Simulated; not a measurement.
# Lu2N: from a guess to a relaxed structure, part 3 of 3

Where does this trial cell of Lu2N go when cell and atoms are let free?

DFT PBE, scalar-relativistic, plane waves, PAW.

## (4) Full relaxation

The end of the coarse run is made exact in the group found at a tolerance of 0.06 Å and reduced to its primitive cell.

Input file input.yaml:

```yaml
crystal:
  lattice:
    - [0.0, 2.9358238526, 2.9358238526]
    - [2.9358238526, 0.0, 2.9358238526]
    - [2.9358238526, 2.9358238526, 0.0]
  atoms:
    - { symbol: Lu, position: [0.25, 0.25, 0.25] }
    - { symbol: Lu, position: [0.75, 0.75, 0.75] }
    - { symbol: "N", position: [0.5, 0.5, 0.5] }
basis:
  ecutwfc: 420
kpoints:
  mp_grid: { grid: [14, 14, 14] }
hamiltonian:
  xc: pbe
scf:
  occupations: { method: gaussian, width: 0.1 }
output:
  forces: true
  stress: true
  eigenvalues: true
  write_density: true
  write_potential: true
  elf: true
  volumetric_format: npy
relax:
  adjacent_minimum: "off"
  f_tol: 0.01
  max_steps: 80
  cell: { stress_tol: 0.05 }
```

Launch:

```
dft run input.yaml --threads 1 --pin off --max-ram 2048MiB --backend cpu --events-out ev --progress --plain --runs-dir out
```

Log, shortened:

```text
Warning: RAYON_NUM_THREADS=1 ignored (pool sized by the plan → 1); use --threads N
[...]
Pseudopotentials: kind: paw
Pseudopotential: Lu, paw, valence charge 25, recommended cutoff 420 eV (normal), Lu.paw
Pseudopotential: N, paw, valence charge 5, recommended cutoff 420 eV (normal), N.paw
Functional definition: PBE
[...]
Crystal: 3 atoms, lattice volume = 50.608 Å³
[...]
  cell:  # Å, volume = 50.5616 Å³
    - [-1.5923037602798719e-34, 2.9349237072752663, 2.9349237072752663]
    - [2.9349237072752663, 2.0381488131582358e-34, 2.9349237072752663]
    - [2.9349237072752663, 2.9349237072752663, -1.3375351586350924e-34]
  atoms:
    - { symbol: Lu, position: [0.25000000000000006, 0.25000000000000006, 0.25000000000000006] }
    - { symbol: Lu, position: [0.7500000000000001, 0.7500000000000001, 0.7500000000000001] }
    - { symbol: N, position: [0.5000000000000001, 0.5000000000000001, 0.5000000000000001] }
```

It took 45 s on 1 thread of Arm Neoverse V2, shared host; peak memory 0.43 GiB.

The steps of the relaxation:

| step | energy from step 1 (eV/cell) | largest force component (eV/Å) | pressure (GPa) | volume (Å³) |
| --- | --- | --- | --- | --- |
| 1 | 0.0000 | 0.0000 | -0.09 | 50.61 |
| 2 | -0.0001 | 0.0000 | 0.07 | 50.53 |
| 3 | -0.0001 | 0.0000 | 0.00 | 50.56 |
| 4 | 0.0000 | 0.0000 | 0.00 | 50.56 |

Step 1 is the start. Step 4 repeats the geometry before it on a plane-wave basis chosen anew for that cell, so its energy need not be comparable with the rows above.

Lengths and angles in the start's conventional setting:

|  | before | after | change |
| --- | --- | --- | --- |
| a (Å) | 5.872 | 5.870 | 0.0 % |
| b (Å) | 5.872 | 5.870 | 0.0 % |
| c (Å) | 5.872 | 5.870 | 0.0 % |
| volume (Å³/atom) | 16.87 | 16.85 | -0.1 % |
| shortest distance (Å) | 2.542 | 2.542 | 0.0 % |
| space group (0.01 Å) | Fm-3m | Fm-3m | same |

The run keeps the 48 symmetry operations of the start, so it could not have lowered the symmetry.

The maps below are laid out on this run's own conventional cell (a, b, c = 5.870, 5.870, 5.870 Å).

Density in a lattice plane of the grid's cell (edges 5.87 and 5.87 Å, at 0.250 of the third edge), which holds Lu.

Ten even steps from ' ' (0.15 e/Å³) to '@' (39.53 e/Å³):
```
                                                
                                                
          ......                  ......        
        ..==**==..              ..==**==..      
        ::##@@##::              ::##@@##::      
        ..==**==..              ..==**==..      
          ......                  ......        
                                                
                                                
                                                
                                                
                                                
          ......                  ......        
        ..==**==..              ..==**==..      
        ::##@@##::              ::##@@##::      
        ..==**==..              ..==**==..      
          ......                  ......        
                                                
                                                
                                                
```
Columns run along the first of these edges and rows up along the second, over one cell in 24 and 20 even steps from the bottom left corner. Atoms in the plane (fractional): Lu at (0.25, 0.25), Lu at (0.75, 0.75), Lu at (0.25, 0.75), Lu at (0.75, 0.25).

ELF in the same plane.

Ten even steps from '0' (0.10) to '9' (0.87):
```
220000000002220000000002
100024542000100024542000
000379997300000379997300
002799999720002799999720
003899999830003899999830
002799999720002799999720
000379997300000379997300
100024542000100024542000
220000000002220000000002
321000000012321000000012
220000000002220000000002
100024542000100024542000
000379997300000379997300
002799999720002799999720
003899999830003899999830
002799999720002799999720
000379997300000379997300
100024542000100024542000
220000000002220000000002
321000000012321000000012
```
Columns run along the first of these edges and rows up along the second, over one cell in 24 and 20 even steps from the bottom left corner. Atoms in the plane (fractional): Lu at (0.25, 0.25), Lu at (0.75, 0.75), Lu at (0.25, 0.75), Lu at (0.75, 0.25).

Both are smooth fields of the valence electrons: close to the nuclei they are not physical.

The highest ELF values outside the cores: 0.82 in the shell around N, 0.7 Å from N; 0.82 between the atoms, 2.5 Å from Lu.

## (5) Summary of results

This closing draws on all 3 parts. Changes of volume or cell count from the first structure of part 1.

| quantity | value |
| --- | --- |
| symmetry at the end (tolerance 0.05 Å) | space group Fm-3m (No. 225) |
| conventional cell | a = 5.870 Å, b = 5.870 Å, c = 5.870 Å, α = 90.00°, β = 90.00°, γ = 90.00° |
| volume | 16.85 Å³/atom |
| energy over the elements (uncorrected; H, N, O, F and Cl as molecules) | -0.16 eV/atom |
| gap on the mesh | none (metal) |

**Reading.** The space group Fm-3m (No. 225) is kept, and the volume per atom shrinks by 22.0 % from the first guess. It lies below the elements, which doesn't yet make it stable: competing phases were not computed in this session. No finished test with a distortion of lower symmetry is shown, so the end may be a saddle point. Spin-orbit coupling is left out for Lu. Spin polarisation is off in the runs that give these values; a magnetic solution could lie lower.
